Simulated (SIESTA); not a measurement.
**TiSe under changes of volume**

One of the cells (17.399 Å³/atom); the others are scaled copies at fixed shape and fractional positions:

```xyz
4
Lattice="3.5826 0.0000 0.0000 -1.7913 3.1026 0.0000 0.0000 0.0000 6.2612" Properties=species:S:1:pos:R:3 pbc="T T T"
Se    1.7913    1.0342    4.6959
Se    0.0000    2.0684    1.5653
Ti    0.0000    0.0000    3.1306
Ti    0.0000    0.0000    0.0000
```

| Quantity | Value |
| --- | --- |
| Program | SIESTA 5.4.2 |
| Functional | PBEsol |
| Potentials or basis | PseudoDojo 0.4 standard (PBEsol files) |
| Basis | DZP (energy shift 0.003 Ry; two zetas on semicore shells) |
| Grid cutoff | 800 Ry |
| Energy shift | 0.003 Ry |
| k mesh | 9 × 9 × 5 |
| Occupations | fermi-dirac, width 0.05 eV |
| Spin | no spin polarisation |

```csv
volume (Å³/atom),energy over the lowest point (meV/atom),pressure (GPa)
16.034,?,?
16.375,23.05,8.2
16.716,9.31,5.0
17.399,0.00,-0.3
17.740,3.23,-2.6
18.081,11.05,-4.6
```

Problem. What does the run at 16.034 Å³/atom give?

Solution. Energy over the lowest point 43.94 meV/atom; pressure 11.7 GPa.

Worked out: A Birch-Murnaghan fit of order 3 (a polynomial in V^(-2/3)) to the other rows has its minimum at 17.35 Å³/atom with B0 = V·E''(V) = 123 GPa and B' = 4.3 at fixed shape and positions, which overstates the stiffness. It gives 43.74 meV/atom at 16.034 Å³/atom, against the run's 43.94, and -dE/dV = 11.5 GPa, against 11.7.

Energies are extrapolated to zero smearing.

Caveats: the basis of atomic orbitals isn't converged, which shifts pressures, moduli and gaps.

Cost: 6 timed runs behind this (PBEsol single point; inputs of 4 atoms) took 90 s to 2.1 min of wall time each (median 1.9 min), on one thread of Arm Neoverse V1. Launch command of the longest: `siesta < TiSe.fdf > TiSe.out 2>&1`. The hosts were shared with other jobs.
